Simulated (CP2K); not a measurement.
# MNDO run of GeH2S2 (SMILES [SH][Ge][SH])

Aim: the energy difference between two shapes of GeH2S2 at MNDO, from 2 runs. 

The calculation is run with CP2K 2026.2.

4 further runs of the same task are left out: 1 that didn't finish, 3 set aside as unsound or not needed.

## (1) The structure to begin with

GeH2S2: 5 atoms, total charge 0, spin state singlet. SMILES: `[SH][Ge][SH]`. The shape comes from GFN2-xTB, which is rough for such elements, and wasn't checked as a minimum. This is one conformer, not always the lowest.

Bond lengths: S1–Ge2 2.266 Å, Ge2–S3 2.266 Å, S1–H4 1.327 Å, S3–H5 1.327 Å. Angles: S1–Ge2–S3 101.9°, Ge2–S1–H4 100.4°, Ge2–S3–H5 100.5°.

## (2) Energy and gradient at MNDO

File gas.inp:

```
&GLOBAL
 PROJECT_NAME gas
 RUN_TYPE ENERGY_FORCE
 PRINT_LEVEL MEDIUM
&END GLOBAL

&FORCE_EVAL
 METHOD Quickstep
 &DFT
  ! Quickstep
  &QS
   METHOD MNDO
   EPS_DEFAULT 1.0E-10
   &SE
    &COULOMB
     CUTOFF [angstrom] 50
     RC_RANGE [angstrom] 0
    &END COULOMB
    &EXCHANGE
     CUTOFF [angstrom] 50
     RC_RANGE [angstrom] 0
    &END EXCHANGE
   &END SE
  &END QS
  ! cluster boundary conditions
  &POISSON
   PERIODIC NONE
   POISSON_SOLVER ANALYTIC
  &END POISSON
  &SCF
   SCF_GUESS ATOMIC
   EPS_SCF 1.0E-06
   MAX_SCF 150
   ADDED_MOS 4
   &DIAGONALIZATION
    ALGORITHM STANDARD
   &END DIAGONALIZATION
   &MIXING
    METHOD DIRECT_P_MIXING
    ALPHA 0.4
   &END MIXING
  &END SCF
  &PRINT
   &MOMENTS
    PERIODIC F
    REFERENCE COM
    MAX_MOMENT 1
   &END MOMENTS
   &MO ON
    ENERGIES T
    OCCUPATION_NUMBERS T
    NDIGITS 6
    &EACH
     QS_SCF 0
    &END EACH
    ADD_LAST NUMERIC
   &END MO
   &HIRSHFELD OFF
   &END HIRSHFELD
  &END PRINT
 &END DFT
 &SUBSYS
  ! box in angstrom
  &CELL
   ABC 18.9 18.3 18
   PERIODIC NONE
  &END CELL
  &COORD
   UNIT bohr
   S     -2.6667626    -0.0463739    -2.0089867
   Ge     0.5599070     2.6726208    -1.2804595
   S      2.7909743     0.6036163     1.7322552
   H     -2.4555290    -1.5484038    -0.0119809
   H      1.7714104    -1.6814405     1.5691908
  &END COORD
  &TOPOLOGY
   &CENTER_COORDINATES
   &END CENTER_COORDINATES
  &END TOPOLOGY
 &END SUBSYS
 ! extra output
 &PRINT
  &FORCES ON
  &END FORCES
 &END PRINT
&END FORCE_EVAL
```

Command:

```bash
$ OMP_NUM_THREADS=1 cp2k.psmp gas.inp > gas.out
```

The log of the run:

```text
CP2K| version string:                                       CP2K version 2026.2
[...]
 GLOBAL| Method name                                                        CP2K
[...]
 GLOBAL| Run type                                                   ENERGY_FORCE
[...]
                             - Atoms:                                          5
[...]
                             - Spherical basis functions:                     14
[...]
 Number of electrons:                                                         18
[...]
     1 P_Mix/Diag. 0.40E+00    0.0     0.83799485       -18.4604072230 -1.85E+01
[...]
    17 DIIS/Diag.  0.42E-06    0.0     0.00000076       -20.7324610495 -3.15E-11
  *** SCF run converged in    17 steps ***
  Core-core repulsion energy [eV]:                            610.56283999490790
  Core Hamiltonian energy [eV]:                              -943.01303578565228
  Two-electron integral energy [eV]:                         -463.41752023693300
  Electronic energy [eV]:                                   -1174.72179590411884
  Total energy [eV]:                                         -564.15895590921093
  Atomic reference energy [eV]:                               566.24482836879952
  Heat of formation [kcal/mol]:                                48.10136543664507
[...]
 SE_DIPOLE| Moment [Debye]         -0.37168510      -1.83988657       0.86513521
 SE_DIPOLE| Derivative [a.u.]       0.00000000       0.00000000       0.00000000
 ENERGY| Total FORCE_EVAL ( QS ) energy [hartree]            -20.732461049508252
 FORCES| Atomic forces [hartree/bohr]
 FORCES|   Atom     x               y               z               |f|
 FORCES|      1  2.49571231E-02  4.25201950E-03  2.52970188E-02   3.57893395E-02
 FORCES|      2 -3.74858123E-03 -1.83919855E-02  8.72142807E-03   2.06973501E-02
 FORCES|      3 -2.60182529E-02 -8.23572687E-03 -2.30627805E-02   3.57304986E-02
 FORCES|      4 -8.00879979E-03  7.34523051E-03 -1.80162800E-02   2.10399532E-02
 FORCES|      5  1.28185109E-02  1.50304624E-02  7.06061363E-03   2.09781145E-02
 FORCES| Sum    -1.31838984E-16 -1.38777878E-16 -3.33066907E-16
 FORCES| Total atomic force                                       3.84154112E-16
[...]
```

It took 1 s on 1 thread of AMD EPYC 7R43 (Zen 3), shared host; peak memory 0.18 GiB.

## (3) The distorted shape, same level

File run.inp:

```
&GLOBAL
  PROJECT run
  RUN_TYPE ENERGY_FORCE
  PRINT_LEVEL MEDIUM
&END GLOBAL

&FORCE_EVAL
  METHOD QUICKSTEP
  &DFT
    &QS
      METHOD MNDO
      EPS_DEFAULT 1.0E-10
      &SE
        &COULOMB
          CUTOFF [angstrom] 50
          RC_RANGE [angstrom] 0
        &END COULOMB
        &EXCHANGE
          CUTOFF [angstrom] 50
          RC_RANGE [angstrom] 0
        &END EXCHANGE
      &END SE
    &END QS
    &POISSON
      PERIODIC NONE
      POISSON_SOLVER ANALYTIC
    &END POISSON
    &SCF
      SCF_GUESS ATOMIC
      EPS_SCF 1.0E-06
      MAX_SCF 150
      ADDED_MOS 4
      &DIAGONALIZATION
        ALGORITHM STANDARD
      &END DIAGONALIZATION
      &MIXING
        METHOD DIRECT_P_MIXING
        ALPHA 0.4
      &END MIXING
    &END SCF
    &PRINT
      &MOMENTS
        PERIODIC F
        REFERENCE COM
        MAX_MOMENT 1
      &END MOMENTS
      &MO ON
        ENERGIES T
        OCCUPATION_NUMBERS T
        NDIGITS 6
        &EACH
          QS_SCF 0
        &END EACH
        ADD_LAST NUMERIC
      &END MO
      &HIRSHFELD OFF
      &END HIRSHFELD
    &END PRINT
  &END DFT
  &SUBSYS
    &CELL
      ABC 18.9 18.3 18
      PERIODIC NONE
    &END CELL
    &COORD
      UNIT bohr
      S     -2.6440387    -0.0357309    -1.9996968
      Ge     0.5850309     2.6797942    -1.2627603
      S      2.7878676     0.6041662     1.7581615
      H     -2.4366903    -1.5287204    -0.0151027
      H      1.8010148    -1.6909950     1.6365406
    &END COORD
    &TOPOLOGY
      &CENTER_COORDINATES
      &END CENTER_COORDINATES
    &END TOPOLOGY
  &END SUBSYS
  &PRINT
    &FORCES ON
    &END FORCES
  &END PRINT
&END FORCE_EVAL
```

Command:

```bash
$ OMP_NUM_THREADS=1 cp2k.psmp run.inp > run.out
```

The log of the run:

```text
CP2K| version string:                                       CP2K version 2026.2
[...]
 GLOBAL| Method name                                                        CP2K
[...]
 GLOBAL| Run type                                                   ENERGY_FORCE
[...]
                             - Atoms:                                          5
[...]
                             - Spherical basis functions:                     14
[...]
 Number of electrons:                                                         18
[...]
     1 P_Mix/Diag. 0.40E+00    0.0     0.83836246       -18.4556944775 -1.85E+01
[...]
    18 DIIS/Diag.  0.11E-06    0.0     0.00000056       -20.7333927314 -4.15E-12
  *** SCF run converged in    18 steps ***
  Core-core repulsion energy [eV]:                            611.07034892690274
  Core Hamiltonian energy [eV]:                              -943.30770921308135
  Two-electron integral energy [eV]:                         -463.89389595594349
  Electronic energy [eV]:                                   -1175.25465719105318
  Total energy [eV]:                                         -564.18430826415033
  Atomic reference energy [eV]:                               566.24482836879952
  Heat of formation [kcal/mol]:                                47.51672619659210
[...]
 SE_DIPOLE| Moment [Debye]         -0.38903130      -1.82563910       0.86835021
 SE_DIPOLE| Derivative [a.u.]       0.00000000       0.00000000       0.00000000
 ENERGY| Total FORCE_EVAL ( QS ) energy [hartree]            -20.733392731447410
 FORCES| Atomic forces [hartree/bohr]
 FORCES|   Atom     x               y               z               |f|
 FORCES|      1  2.46162200E-02  7.09324033E-03  2.16057945E-02   3.35124261E-02
 FORCES|      2 -4.24434413E-03 -1.87608383E-02  8.52909252E-03   2.10411247E-02
 FORCES|      3 -2.40843336E-02 -6.89864416E-03 -2.19110252E-02   3.32827199E-02
 FORCES|      4 -7.69583140E-03  4.43783973E-03 -1.43024855E-02   1.68369039E-02
 FORCES|      5  1.14082891E-02  1.41284024E-02  6.07862363E-03   1.91496861E-02
 FORCES| Sum     2.98372438E-16 -2.22044605E-16  1.38777878E-17
 FORCES| Total atomic force                                       3.72186124E-16
[...]
```

Wall time 1.1 s (1 thread of AMD EPYC 7R43 (Zen 3), shared host); peak memory 0.18 GiB.

## (4) Outcome

Level: MNDO.

| quantity | value |
| --- | --- |
| first shape: total energy | -20.73246 Eh |
| first shape: dipole moment | 2.07 D |
| first shape: HOMO energy | -8.91 eV |
| first shape: LUMO energy | -1.10 eV |
| first shape: HOMO–LUMO gap | 7.81 eV |
| first shape: heat of formation at this unrelaxed shape | 48.1 kcal/mol |
| first shape: largest force on an atom | 1.840 eV/Å |
| distorted shape: total energy | -20.73339 Eh |
| distorted shape: dipole moment | 2.06 D |
| distorted shape: HOMO energy | -8.92 eV |
| distorted shape: LUMO energy | -1.09 eV |
| distorted shape: HOMO–LUMO gap | 7.82 eV |
| distorted shape: heat of formation at this unrelaxed shape | 47.5 kcal/mol |
| distorted shape: largest force on an atom | 1.723 eV/Å |
| energy change with the atoms displaced | -0.025 eV |

In words: With the atoms displaced the energy falls by 0.03 eV (2.4 kJ/mol). The first shape isn't relaxed at this level, so the change isn't measured from a minimum. The largest force (first shape) is 1.84 eV/Å: the shape isn't a stationary point for this species at this level.
